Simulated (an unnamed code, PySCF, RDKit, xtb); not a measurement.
# Solving GaAlNH4Cl, step by step, part 2 of 2

Only the formula GaAlNH4Cl is given. Aim: find the structure of lowest free energy at 298.15 K, then its properties.

xtb, the unnamed code and PySCF; isolated molecules. The steps go on from the part before.

## 11. c858 at MP2/def2-TZVPP

Contents of input.yaml:

```yaml
crystal:
  periodic: [false, false, false]
  atoms:
    - {symbol: Al, position_ang: [-0.226126, -0.710948, 0.081313]}
    - {symbol: Cl, position_ang: [1.987375, -0.900346, -0.517897]}
    - {symbol: Ga, position_ang: [2.205132, 1.407815, 0.671988]}
    - {symbol: N, position_ang: [0.076779, 1.010871, 0.934031]}
    - {symbol: H, position_ang: [-0.552089, -1.804427, 1.184271]}
    - {symbol: H, position_ang: [-0.154004, 1.021687, 1.932270]}
    - {symbol: H, position_ang: [-1.096634, -0.513859, -1.230855]}
    - {symbol: H, position_ang: [-0.467343, 1.775415, 0.522599]}
basis:
  gaussian: {orbitals: def2-TZVPP}
correlation: {method: mp2, frozen_orbitals: {Cl: 5, "N": 1, H: 0, Al: 5, Ga: 9}}
```

Started as:

```
dft run input.yaml --threads 2 --pin off --max-ram 4350MiB --events-out events.jsonl --progress --plain --runs-dir runs
```

Output, shortened:

```text
Warning: RAYON_NUM_THREADS=2 ignored (pool sized by the plan → 2); use --threads N
Functional definition: HF
  name "HF"
[...]
1317 factors; integrals over basis functions are off by at most 1.3e-3 eV
[...]
mean field -72970.61107605 eV, -2681.6204957881 hartree, gradient 1.9e-6 eV, S^2 0.000000; 0 other end points of the search recorded, 0 dependent functions left out
20 core orbitals not correlated: weight in the atoms' cores, before any rotation towards them, 1.000 or more for the frozen orbitals, at most 0.000 for the correlated occupied ones
reference -72970.61107605 eV, -2681.6204957881 hartree; 16, 16 occupied and 183, 183 virtual orbitals, 1317 factors
second order -19.19809725 eV of doubles, -0.00000000 eV of singles
Total energy: -72989.80917329 eV, -2682.3260128490 hartree
```

Wall time 3.6 s (2 threads of Intel Xeon 6975P-C (Granite Rapids), shared host).

## 12. c283a at CCSD(T)/def2-SVP

Contents of input.yaml:

```yaml
crystal:
  periodic: [false, false, false]
  atoms:
    - {symbol: Al, position_ang: [-1.093300, -0.864205, 1.524187]}
    - {symbol: Cl, position_ang: [-2.860367, -1.213699, 0.412457]}
    - {symbol: Ga, position_ang: [1.060353, -0.417181, 2.969104]}
    - {symbol: N, position_ang: [0.636773, -1.097224, 0.806046]}
    - {symbol: H, position_ang: [0.993770, -0.460535, 0.092630]}
    - {symbol: H, position_ang: [0.987694, -2.030481, 0.587641]}
    - {symbol: H, position_ang: [-0.750647, -1.712629, 2.899023]}
    - {symbol: H, position_ang: [-0.745492, 0.618661, 2.160708]}
basis:
  gaussian:
    orbitals: def2-SVP
magnetization:
  spin_polarized: false
  initial_magnetization: 0
correlation:
  method: ccsd_t
  frozen_orbitals: {Cl: 5, "N": 1, H: 0, Al: 5, Ga: 9}
```

Started as:

```
dft run input.yaml --threads 2 --pin off --max-ram 4350MiB --events-out events.jsonl --progress --plain --runs-dir runs
```

Output, shortened:

```text
Warning: RAYON_NUM_THREADS=2 ignored (pool sized by the plan → 2); use --threads N
[... 2 set-up lines as earlier in the session ...]
[...]
985 factors; integrals over basis functions are off by at most 1.0e-3 eV
[...]
mean field -72955.02484331 eV, -2681.0477122996 hartree, gradient 2.4e-6 eV, S^2 0.000000; 0 other end points of the search recorded, 0 dependent functions left out
20 core orbitals not correlated: weight in the atoms' cores, before any rotation towards them, 1.000 or more for the frozen orbitals, at most 0.000 for the correlated occupied ones
reference -72955.02484331 eV, -2681.0477122996 hartree; 16, 16 occupied and 66, 66 virtual orbitals, 985 factors
second order -15.77689849 eV of doubles, -0.00000000 eV of singles
cycle   1  -16.08722506 eV  change   -3.1e-1 eV  update   1.0e-1
[...]
cycle   9  -16.69151789 eV  change   -1.9e-5 eV  update   2.7e-5
perturbative correction -0.47881586 eV, -0.0175961581 hartree
Total energy: -72972.19517705 eV, -2681.6787104263 hartree
```

Wall time 3.9 s (2 threads of Intel Xeon 6975P-C (Granite Rapids), shared host).

## 13. Free energies and the winner

Energies in kcal/mol from c858; G adds the thermal terms to the CCSD(T)/def2-SVP + MP2/def2-TZVPP - MP2/def2-SVP energy.

```
 label                     SMILES     spin  B3LYP-D3(BJ)/def2-SVP  HF/def2-SVP  MP2/def2-SVP  CCSD(T)/def2-SVP + MP2/def2-TZVPP - MP2/def2-SVP     G  share at equilibrium     T1
  c858    [NH2]1[AlH2][Cl][Ga]1 ‡  singlet                    0.0          0.0           0.0                                               0.0   0.0               100.0 %  0.011
 c283a    [Cl][AlH2]1[NH2][Ga]1 ‡  singlet                    8.2         11.7           9.3                                               5.3   4.7               < 0.1 %  0.012
c862ar  [Cl][Al@@H-]1[NH2+][GaH]1  singlet                   25.6         24.8          22.5                                              20.6  19.1               < 0.1 %  0.012
```

‡ marks the bonded skeleton alone, with all bonds drawn single: no Lewis structure was assigned that passes a check against the bond lengths.

Lowest found: c858, `[NH2]1[AlH2][Cl][Ga]1` ‡, a singlet of point group Cs. Bond lengths: Al1–Cl2 2.301 Å, Cl2–Ga3 2.606 Å, Al1–N4 1.945 Å, Ga3–N4 2.181 Å, Al1–H5 1.587 Å, N4–H6 1.025 Å, Al1–H7 1.587 Å, N4–H8 1.025 Å. Some angles: Al1–Cl2–Ga3 83.6°, Cl2–Al1–N4 92.1°, Cl2–Ga3–N4 79.2°, Al1–N4–Ga3 105.1°, Cl2–Al1–H5 108.8°, Cl2–Al1–H7 108.8°, N4–Al1–H5 109.7°, N4–Al1–H7 109.8°, Al1–N4–H6 113.7°, Al1–N4–H8 113.7°.

```xyz
8

Al   -0.2261   -0.7109    0.0813
Cl    1.9874   -0.9003   -0.5179
Ga    2.2051    1.4078    0.6720
N     0.0768    1.0109    0.9340
H    -0.5521   -1.8044    1.1843
H    -0.1540    1.0217    1.9323
H    -1.0966   -0.5139   -1.2309
H    -0.4673    1.7754    0.5226
```

‡ marks the bonded skeleton alone, with all bonds drawn single: no Lewis structure was assigned that passes a check against the bond lengths.

## 14. Density, orbitals and dipole (PBE0/def2-TZVPD)

Contents of input.yaml:

```yaml
crystal:
  periodic: [false, false, false]
  atoms:
    - {symbol: Al, position_ang: [-0.226126, -0.710948, 0.081313]}
    - {symbol: Cl, position_ang: [1.987375, -0.900346, -0.517897]}
    - {symbol: Ga, position_ang: [2.205132, 1.407815, 0.671988]}
    - {symbol: "N", position_ang: [0.076779, 1.010871, 0.934031]}
    - {symbol: H, position_ang: [-0.552089, -1.804427, 1.184271]}
    - {symbol: H, position_ang: [-0.154004, 1.021687, 1.932270]}
    - {symbol: H, position_ang: [-1.096634, -0.513859, -1.230855]}
    - {symbol: H, position_ang: [-0.467343, 1.775415, 0.522599]}
basis:
  gaussian:
    orbitals: def2-TZVPD
hamiltonian:
  xc: pbe0
output: {forces: true, orbitals: {seedname: orbitals}}
```

Started as:

```
dft run input.yaml --threads 2 --pin off --max-ram 4350MiB --events-out events.jsonl --progress --plain --runs-dir runs
```

Output, shortened:

```text
Warning: RAYON_NUM_THREADS=2 ignored (pool sized by the plan → 2); use --threads N
Functional definition: PBE0
  name "PBE0"
[...]
1409 factors; their error is unknown
[...]
mean field -73041.52556219 eV, -2684.2265550864 hartree, gradient 6.7e-5 eV, S^2 0.000000; 0 other end points of the search recorded, 0 dependent functions left out
[...]
reference -73041.52560756 eV, -2684.2265567534 hartree; 36, 36 occupied and 180, 180 virtual orbitals, 1409 factors
[...]
Atom 3 at     0.076779     1.010871     0.934031 Å, force    -0.123968     0.133054     0.098769 eV/Å
Atom 4 at    -0.552089    -1.804427     1.184271 Å, force     0.014069    -0.027963     0.004760 eV/Å
Atom 5 at    -0.154004     1.021687     1.932270 Å, force     0.083353    -0.016924    -0.330020 eV/Å
Atom 6 at    -1.096634    -0.513859    -1.230855 Å, force     0.007172    -0.009625    -0.029892 eV/Å
Atom 7 at    -0.467343     1.775415     0.522599 Å, force     0.183228    -0.259957     0.122747 eV/Å
Dipole moment:    -0.001395     0.767894     0.410855 e Å
```

Wall time 5.1 s (2 threads of Intel Xeon 6975P-C (Granite Rapids), shared host); peak memory 0.71 GiB.

## 15. Frequencies after a tight-binding relaxation (GFN2-xTB)

Contents of start.xyz:

```xyz
8
c858
Al    -0.226126    -0.710948     0.081313
Cl     1.987375    -0.900346    -0.517897
Ga     2.205132     1.407815     0.671988
N      0.076779     1.010871     0.934031
H     -0.552089    -1.804427     1.184271
H     -0.154004     1.021687     1.932270
H     -1.096634    -0.513859    -1.230855
H     -0.467343     1.775415     0.522599
```

Started as:

```
xtb start.xyz --gfn 2 --ohess tight
```

Output, shortened:

```text
[...]
         ::                     SUMMARY                     ::
         :::::::::::::::::::::::::::::::::::::::::::::::::::::
         :: total energy             -11.936116745016 Eh    ::
         :: gradient norm              0.000078180662 Eh/a0 ::
         :: HOMO-LUMO gap              4.756384774522 eV    ::
         ::.................................................::
         :: SCC energy               -11.993160536759 Eh    ::
         :: -> isotropic ES            0.054623203577 Eh    ::
         :: -> anisotropic ES          0.003592250302 Eh    ::
         :: -> anisotropic XC         -0.001834521378 Eh    ::
         :: -> dispersion             -0.006487373201 Eh    ::
         :: repulsion energy           0.057043791743 Eh    ::
         :: add. restraining           0.000000000000 Eh    ::
         :: total charge               0.000000000000 e     ::
         :::::::::::::::::::::::::::::::::::::::::::::::::::::
[...]
          | TOTAL ENERGY              -11.936116745036 Eh   |
          | TOTAL ENTHALPY            -11.889267001658 Eh   |
          | TOTAL FREE ENERGY         -11.930450398917 Eh   |
          | GRADIENT NORM               0.000078130575 Eh/α |
[...]
```

## 16. Electronic excitations (TD-PBE0/def2-SVPD)

An in-house driver calls PySCF's response routines at TD-PBE0/def2-SVPD; it has no typed input.

Output:

```text
coarse grid: 35096 points
cycle   1  E = -2683.6292246488  dE = -6.047e-01  |g| = 5.269e-01  |ddm| = 3.124e+00
cycle   2  E = -2683.5899157621  dE =  3.931e-02  |g| = 7.048e-01  |ddm| = 1.449e+00
cycle   3  E = -2683.6851991122  dE = -9.528e-02  |g| = 6.570e-02  |ddm| = 7.850e-01
cycle   4  E = -2683.6861538813  dE = -9.548e-04  |g| = 3.283e-02  |ddm| = 1.457e-01
cycle   5  E = -2683.6863820362  dE = -2.282e-04  |g| = 2.936e-03  |ddm| = 4.863e-02
cycle   6  E = -2683.6863842873  dE = -2.251e-06  |g| = 7.834e-04  |ddm| = 5.871e-03
final grid: 69408 points
cycle   7  E = -2683.6863912856  dE = -3.120e-08  |g| = 8.602e-04  |ddm| = 3.098e-03
cycle   8  E = -2683.6863912568  dE =  2.882e-08  |g| = 9.759e-04  |ddm| = 2.547e-03
cycle   9  E = -2683.6863914641  dE = -2.072e-07  |g| = 3.940e-05  |ddm| = 1.307e-03
cycle  10  E = -2683.6863914645  dE = -4.275e-10  |g| = 8.804e-06  |ddm| = 5.788e-05
converged SCF energy = -2683.6863914645

Static polarisability (au): isotropic 87.005, principal 73.567 85.617 101.831

Singlet excitations
state   eV       nm        f      main configurations
  1   4.2700    290.4   0.07407   H->L 0.98
  2   5.0063    247.7   0.00019   H-1->L 0.99
  3   5.1717    239.7   0.11472   H->L+1 0.96
  4   5.8420    212.2   0.00126   H-1->L+1 0.97
  5   6.0091    206.3   0.21564   H->L+2 0.94
  6   6.1495    201.6   0.01410   H-2->L 0.76, H-4->L 0.23
  7   6.2599    198.1   0.08753   H->L+3 0.98
  8   6.4382    192.6   0.05243   H-3->L 0.92

Triplet excitations (Tamm-Dancoff, eV): 2.8893 4.0214 4.9505
```

The roots found:

```
excited state  energy (eV)  strength
            1        4.270    0.0741
            2        5.006    0.0002
            3        5.172    0.1147
            4        5.842    0.0013
            5        6.009    0.2156
            6        6.149    0.0141
            7        6.260    0.0875
            8        6.438    0.0524
```

## 17. NMR shieldings (GIAO PBE0/pcSseg-1)

An in-house driver calls PySCF's response routines at GIAO PBE0/pcSseg-1; it has no typed input.

Output:

```text
coarse grid: 35096 points
cycle   1  E = -2683.8523429910  dE = -6.280e-01  |g| = 9.404e-01  |ddm| = 2.464e+00
cycle   2  E = -2683.7880893177  dE =  6.425e-02  |g| = 1.109e+00  |ddm| = 1.319e+00
cycle   3  E = -2683.9409618433  dE = -1.529e-01  |g| = 1.155e-01  |ddm| = 7.988e-01
cycle   4  E = -2683.9431402243  dE = -2.178e-03  |g| = 6.332e-02  |ddm| = 1.330e-01
cycle   5  E = -2683.9439056292  dE = -7.654e-04  |g| = 4.518e-03  |ddm| = 4.770e-02
cycle   6  E = -2683.9439094637  dE = -3.835e-06  |g| = 9.344e-04  |ddm| = 4.801e-03
final grid: 69408 points
cycle   7  E = -2683.9439367872  dE = -9.306e-08  |g| = 7.356e-04  |ddm| = 1.864e-03
cycle   8  E = -2683.9439368045  dE = -1.730e-08  |g| = 6.912e-04  |ddm| = 1.224e-03
cycle   9  E = -2683.9439368936  dE = -8.916e-08  |g| = 8.675e-05  |ddm| = 6.139e-04
cycle  10  E = -2683.9439368950  dE = -1.401e-09  |g| = 1.733e-05  |ddm| = 7.261e-05
cycle  11  E = -2683.9439368951  dE = -6.321e-11  |g| = 4.126e-06  |ddm| = 1.702e-05
converged SCF energy = -2683.9439368951

GIAO shielding tensors (ppm)
atom      isotropic    diamagn.    paramagn.     s11        s22        s33       span
  0 Al     415.581     792.419    -376.838    385.138    399.689    461.916     76.778
  1 Cl     783.980    1148.731    -364.751    530.420    864.318    957.200    426.780
  2 Ga    1805.041    2635.674    -830.633   1506.356   1687.254   2221.513    715.157
  3 N      193.681     317.197    -123.516    155.375    189.623    236.046     80.671
  4 H       26.703      28.288      -1.585     23.911     24.497     31.701      7.790
  5 H       30.759      30.247       0.512     25.935     28.010     38.333     12.397
  6 H       26.703      28.398      -1.694     23.908     24.496     31.705      7.798
  7 H       30.764      30.543       0.221     25.940     28.015     38.336     12.396
```

Isotropic shieldings (absolute, not shifts):

```
atoms  shielding (ppm)
  Al1            415.6
  Cl2            784.0
  Ga3           1805.0
   N4            193.7
   H5            26.70
   H6            30.76
   H7            26.70
   H8            30.76
```

## 18. The cation at the same geometry (PBE0/def2-TZVPD)

Contents of input.yaml:

```yaml
crystal:
  periodic: [false, false, false]
  atoms:
    - symbol: Al
      position_ang: [-0.226126, -0.710948, 0.081313]
    - symbol: Cl
      position_ang: [1.987375, -0.900346, -0.517897]
    - symbol: Ga
      position_ang: [2.205132, 1.407815, 0.671988]
    - symbol: "N"
      position_ang: [0.076779, 1.010871, 0.934031]
    - symbol: H
      position_ang: [-0.552089, -1.804427, 1.184271]
    - symbol: H
      position_ang: [-0.154004, 1.021687, 1.932270]
    - symbol: H
      position_ang: [-1.096634, -0.513859, -1.230855]
    - symbol: H
      position_ang: [-0.467343, 1.775415, 0.522599]
basis:
  gaussian: {orbitals: def2-TZVPD}
total_charge: 1
magnetization: {spin_polarized: true, initial_magnetization: 1}
hamiltonian: {xc: pbe0}
```

Started as:

```
dft run input.yaml --threads 2 --pin off --max-ram 4350MiB --events-out events.jsonl --progress --plain --runs-dir runs
```

Output, shortened:

```text
Warning: RAYON_NUM_THREADS=2 ignored (pool sized by the plan → 2); use --threads N
[... 2 set-up lines as earlier in the session ...]
[...]
1409 factors; their error is unknown
[...]
mean field -73032.60365381 eV, -2683.8986810009 hartree, gradient 1.2e-5 eV, S^2 0.759473; 3 other end points of the search recorded, 0 dependent functions left out
reference -73032.60369513 eV, -2683.8986825193 hartree; 36, 35 occupied and 180, 181 virtual orbitals, 1409 factors
Total energy: -73032.60369513 eV, -2683.8986825193 hartree
```

Run time: 14 s. Hardware: 2 threads of Intel Xeon 6975P-C (Granite Rapids), shared host; peak memory 0.96 GiB.

Difference from the parent: 8.92 eV.

## 19. The anion at the same geometry (PBE0/def2-TZVPD)

input.yaml, as its differences from that of step 18:

```diff
@@ -21,4 +21,5 @@
   gaussian: {orbitals: def2-TZVPD}
-total_charge: 1
+total_charge: -1
 magnetization: {spin_polarized: true, initial_magnetization: 1}
-hamiltonian: {xc: pbe0}
+hamiltonian: {xc: {name: PBE0}}
+scf: {lower_state_search: "off"}
```

Started as:

```
dft run input.yaml --threads 2 --pin off --max-ram 4350MiB --events-out events.jsonl --progress --plain --runs-dir runs
```

Output, shortened:

```text
Warning: RAYON_NUM_THREADS=2 ignored (pool sized by the plan → 2); use --threads N
[... 2 set-up lines as earlier in the session ...]
[...]
1409 factors; their error is unknown
[...]
mean field -73041.81218377 eV, -2684.2370882350 hartree, gradient 2.3e-6 eV, S^2 0.755894; 0 other end points of the search recorded, 0 dependent functions left out
reference -73041.81222920 eV, -2684.2370899046 hartree; 37, 36 occupied and 179, 180 virtual orbitals, 1409 factors
Total energy: -73041.81222920 eV, -2684.2370899046 hartree
Checks for a lower state left out: stability, starts, cluster_reference, orbital_swaps, neighbouring_geometries, increment
```

Wall time 5.7 s (2 threads of Intel Xeon 6975P-C (Granite Rapids), shared host); peak memory 0.81 GiB.

Parent less the species with the added electron: 0.29 eV.

## 20. The triplet at the same geometry (PBE0/def2-TZVPD)

Contents of input.yaml:

```yaml
crystal:
  periodic: [false, false, false]
  atoms:
    - {symbol: Al, position_ang: [-0.226126, -0.710948, 0.081313]}
    - {symbol: Cl, position_ang: [1.987375, -0.900346, -0.517897]}
    - {symbol: Ga, position_ang: [2.205132, 1.407815, 0.671988]}
    - {symbol: "N", position_ang: [0.076779, 1.010871, 0.934031]}
    - {symbol: H, position_ang: [-0.552089, -1.804427, 1.184271]}
    - {symbol: H, position_ang: [-0.154004, 1.021687, 1.932270]}
    - {symbol: H, position_ang: [-1.096634, -0.513859, -1.230855]}
    - {symbol: H, position_ang: [-0.467343, 1.775415, 0.522599]}
basis:
  gaussian:
    orbitals: def2-TZVPD
magnetization:
  spin_polarized: true
  initial_magnetization: 2
hamiltonian:
  xc: {name: PBE0}
```

Started as:

```
dft run input.yaml --threads 2 --pin off --max-ram 4350MiB --events-out events.jsonl --progress --plain --runs-dir runs
```

Output, shortened:

```text
Warning: RAYON_NUM_THREADS=2 ignored (pool sized by the plan → 2); use --threads N
[... 2 set-up lines as earlier in the session ...]
[...]
1409 factors; their error is unknown
[...]
mean field -73038.61753166 eV, -2684.1196869353 hartree, gradient 2.9e-5 eV, S^2 2.003499; 2 other end points of the search recorded, 0 dependent functions left out
reference -73038.61757740 eV, -2684.1196886164 hartree; 37, 35 occupied and 179, 181 virtual orbitals, 1409 factors
Total energy: -73038.61757740 eV, -2684.1196886164 hartree
```

Run time: 9 s. Hardware: 2 threads of Intel Xeon 6975P-C (Granite Rapids), shared host; peak memory 0.92 GiB.

It lies 2.91 eV above the singlet.

## 21. Summary of results

What follows sums up all 2 parts.

| quantity | value |
| --- | --- |
| lowest structure found | [NH2]1[AlH2][Cl][Ga]1 ‡, singlet, Cs |
| next finalist | [Cl][AlH2]1[NH2][Ga]1 ‡, singlet, 4.7 kcal/mol higher in G |
| share at equilibrium, among the finalists | 100.0 % |
| funnel | 57 starts, 35 minima at GFN2-xTB, 8 screening runs, 2 rescued, 3 relaxed, 3 ranked |
| harmonic wavenumbers, lowest and highest (B3LYP-D3(BJ)/def2-SVP) | 36 and 3537 cm⁻¹ |
| rotational constants, same geometry | 0.1266, 0.0637, 0.04353 cm⁻¹ |
| dipole moment (PBE0/def2-TZVPD) | 4.18 D |
| HOMO energy (PBE0/def2-TZVPD) | -7.02 eV |
| LUMO energy (PBE0/def2-TZVPD) | -1.86 eV |
| HOMO–LUMO gap (PBE0/def2-TZVPD) | 5.16 eV |
| lowest excitation (TD-PBE0/def2-SVPD) | 4.27 eV (f = 0.074) |
| strongest of the states computed, same level | 6.01 eV (f = 0.216) |
| lowest triplet excitation, same level, Tamm-Dancoff | 2.89 eV |
| vertical ionisation energy | 8.92 eV |
| vertical electron affinity | 0.29 eV |
| vertical triplet less singlet | +2.91 eV |

What this shows: The search ends on `[NH2]1[AlH2][Cl][Ga]1` ‡. It came from a random start; the drawn patterns missed it. Among the finalists first place is clear (4.7 kcal/mol); structures outside the list aren't covered. B3LYP-D3(BJ)/def2-SVP, HF/def2-SVP and MP2/def2-SVP already put its bonding pattern lowest among the structures in one piece. The search is not exhaustive (a finite list of starts, one conformer a finalist), so a lower isomer can't be ruled out. Patterns outside the rules of the enumeration were met only by chance.

‡ marks the bonded skeleton alone, with all bonds drawn single: no Lewis structure was assigned that passes a check against the bond lengths.
